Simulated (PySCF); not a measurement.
# One shape, several levels: NbNH3O2F (SMILES [NH]=[Nb]([OH])([OH])[F])

Wanted: a comparison of 3 runs (HF/STO-3G, HF/def2-SVP, PBE0/def2-SVP) of NbNH3O2F. Input form: a Python script.

The results are computed with PySCF 2.14.0.

### 1 Starting point

The species is NbNH3O2F (8 atoms), meant as a singlet with charge 0. As SMILES, `[NH]=[Nb]([OH])([OH])[F]`. The coordinates come from a PBE0-D4/def2-TZVP relaxation. This is one conformer, not always the lowest.

Bond lengths: N1–Nb2 1.743 Å, Nb2–O3 1.896 Å, Nb2–O4 1.896 Å, Nb2–F5 1.882 Å, N1–H6 1.008 Å, O3–H7 0.957 Å, O4–H8 0.958 Å. Angles: N1–Nb2–O3 108.5°, N1–Nb2–O4 108.5°, N1–Nb2–F5 109.1°, O3–Nb2–O4 109.5°, O3–Nb2–F5 110.6°, O4–Nb2–F5 110.6°, Nb2–N1–H6 176.7°, Nb2–O3–H7 129.6°, Nb2–O4–H8 129.6°.

### 2 Energy and forces at HF/STO-3G (run 1)

File input.xyz:

```xyz
8
FH3NNbO2
N     -1.152300     0.534400     0.707700
Nb     0.194500     0.215900    -0.352000
O      1.763700     0.059100     0.699800
O     -0.125700    -1.418600    -1.257200
F      0.358600     1.632900    -1.580400
H     -1.940100     0.768900     1.291200
H      1.875800     0.153600     1.646000
H     -0.882400    -2.003500    -1.210900
```

File input.py:

```python
# [NH]=[Nb]([OH])([OH])[F]
import pyscf.grad
from pyscf import gto, scf

mol = gto.M(
    atom='input.xyz',
    max_memory=1860,
    basis='sto-3g',
    spin=0,
    verbose=4,
)

hf = scf.RHF(mol)
hf.conv_tol = 1e-10
hf.kernel()
if not hf.converged:
    hf = hf.newton().run(hf.mo_coeff, hf.mo_occ)

energy = hf.e_tot
print(f'total energy: {energy:.8f} hartree')
grad = hf.Gradients().kernel()
hf.analyze()
```

On the command line:

```
$ OMP_NUM_THREADS=1 python input.py
```

The program printed:

```text
PySCF version 2.14.0

[... 85 lines left out ...]
DFT Exchange-Correlation Energy =     -150.084063422808413
[... 11 lines left out ...]
MO #10  energy= -15.2372724908891  occ= 2
[... 9 lines left out ...]
MO #20  energy= -1.6984911566208   occ= 2
[... 9 lines left out ...]
MO #30  energy= -0.454469886012718 occ= 2
[... 9 lines left out ...]
MO #40  energy= 0.270802847440825  occ= 0
[... 9 lines left out ...]
MO #50  energy= 0.910294239783845  occ= 0
[... 61 lines left out ...]
Dipole moment(X, Y, Z, Debye): -0.79381, -0.80422,  1.37426
```

Wall time 5.4 s (1 thread of Intel Xeon at 2.70GHz, shared host); peak memory 0.12 GiB.

### 3 Energy and forces at HF/def2-SVP (core potential) (run 2)

File input.py:

```python
from pyscf import gto, scf

mol = gto.M(
    atom='''
N       -1.152300       0.534400       0.707700
Nb       0.194500       0.215900      -0.352000
O        1.763700       0.059100       0.699800
O       -0.125700      -1.418600      -1.257200
F        0.358600       1.632900      -1.580400
H       -1.940100       0.768900       1.291200
H        1.875800       0.153600       1.646000
H       -0.882400      -2.003500      -1.210900
''',
    spin=0,
    verbose=4,
    max_memory=1860,
    basis='def2-svp',
    ecp={'Nb': 'def2-svp'},
)

mf = scf.RHF(mol)
mf.conv_tol = 1e-10
mf.kernel()
if not mf.converged:
    mf = mf.newton().run(mf.mo_coeff, mf.mo_occ)

e_final = mf.e_tot
print('E = %.10f Eh' % e_final)
grad = mf.nuc_grad_method().kernel()
mf.analyze()
```

On the command line:

```
$ OMP_NUM_THREADS=1 python input.py
```

The program printed:

```text
PySCF version 2.14.0

[... 100 lines left out ...]
MO #7   energy= -1.82358300445047  occ= 2
[... 18 lines left out ...]
MO #26  energy= 0.0998107941674172 occ= 0
[... 18 lines left out ...]
MO #45  energy= 0.619125391721621  occ= 0
[... 18 lines left out ...]
MO #64  energy= 1.56197393033487   occ= 0
[... 18 lines left out ...]
MO #83  energy= 2.57814059017257   occ= 0
[... 18 lines left out ...]
MO #102 energy= 36.8091549339367   occ= 0
[... 113 lines left out ...]
Dipole moment(X, Y, Z, Debye): -1.55359, -1.40484,  2.56130
```

Wall time 16 s (1 thread of Intel Xeon at 2.70GHz, shared host); peak memory 0.23 GiB.

### 4 Energy and forces at PBE0/def2-SVP (core potential) (run 3)

File calc.py:

```python
import pyscf.grad
from pyscf import gto, dft

mol = gto.M(
    atom=[
    ('N', (-1.152300, 0.534400, 0.707700)),
    ('Nb', (0.194500, 0.215900, -0.352000)),
    ('O', (1.763700, 0.059100, 0.699800)),
    ('O', (-0.125700, -1.418600, -1.257200)),
    ('F', (0.358600, 1.632900, -1.580400)),
    ('H', (-1.940100, 0.768900, 1.291200)),
    ('H', (1.875800, 0.153600, 1.646000)),
    ('H', (-0.882400, -2.003500, -1.210900)),
],
    ecp={'Nb': 'def2-svp'},
    max_memory=1860,
    verbose=4,
    spin=0,
    basis='def2-svp',
    charge=0,
)

ks = dft.RKS(mol)
ks.xc = 'pbe0'
ks.conv_tol = 1e-10
ks.grids.level = 5
ks.kernel()
if not ks.converged:
    ks = ks.newton().run(ks.mo_coeff, ks.mo_occ)

e_tot = ks.e_tot
print(f'total energy: {e_tot:.8f} hartree')
grad = ks.Gradients().kernel()
ks.analyze()
```

On the command line:

```
$ OMP_NUM_THREADS=1 python calc.py
```

The program printed:

```text
PySCF version 2.14.0

[... 110 lines left out ...]
MO #7   energy= -1.49344017169883  occ= 2
[... 18 lines left out ...]
MO #26  energy= -0.0171022137171292 occ= 0
[... 18 lines left out ...]
MO #45  energy= 0.462882824414145  occ= 0
[... 18 lines left out ...]
MO #64  energy= 1.32199547224076   occ= 0
[... 18 lines left out ...]
MO #83  energy= 2.25844743953753   occ= 0
[... 18 lines left out ...]
MO #102 energy= 36.5853323476034   occ= 0
[... 113 lines left out ...]
Dipole moment(X, Y, Z, Debye): -1.44958, -1.38474,  2.44555
```

Run time: 45 s. Hardware: 1 thread of Intel Xeon at 2.70GHz, shared host; peak memory 1 GiB.

### 5 All runs side by side

| run | level | core potential | integration grid | energy (Eh) | dipole moment (D) | HOMO energy (eV) | LUMO energy (eV) | wall time |
| --- | --- | --- | --- | --- | --- | --- | --- | --- |
| 1 | HF/STO-3G | – | – | -4017.422188 | 1.78 | -8.01 | 7.20 | 5.4 s |
| 2 | HF/def2-SVP (core potential) | def2-svp | – | -361.655642 | 3.31 | -11.54 | 1.96 | 16 s |
| 3 | PBE0/def2-SVP (core potential) | def2-svp | 5 | -363.461303 | 3.16 | -8.12 | -0.59 | 45 s |

### 6 Results

```
                       quantity          value
            run 3: total energy  -363.46130 Eh
           run 3: dipole moment         3.16 D
             run 3: HOMO energy       -8.12 eV
             run 3: LUMO energy       -0.59 eV
           run 3: HOMO–LUMO gap        7.53 eV
run 3: largest force on an atom     0.351 eV/Å
```

The dipole moment (its size) runs from 1.78 D (HF/STO-3G) to 3.31 D (HF/def2-SVP). The two ends differ in basis and core potential. The HOMO–LUMO gap runs from 7.53 eV (PBE0/def2-SVP) to 15.21 eV (HF/STO-3G). The two ends differ in method and basis and core potential. Some runs of one species differ in core potentials or relativity; totals across that change don't compare. In run 1 the basis is minimal, so the values are rough. In run 1 relativity is left out where basis or elements ask for it. All runs together took 66 s, the longest 45 s.
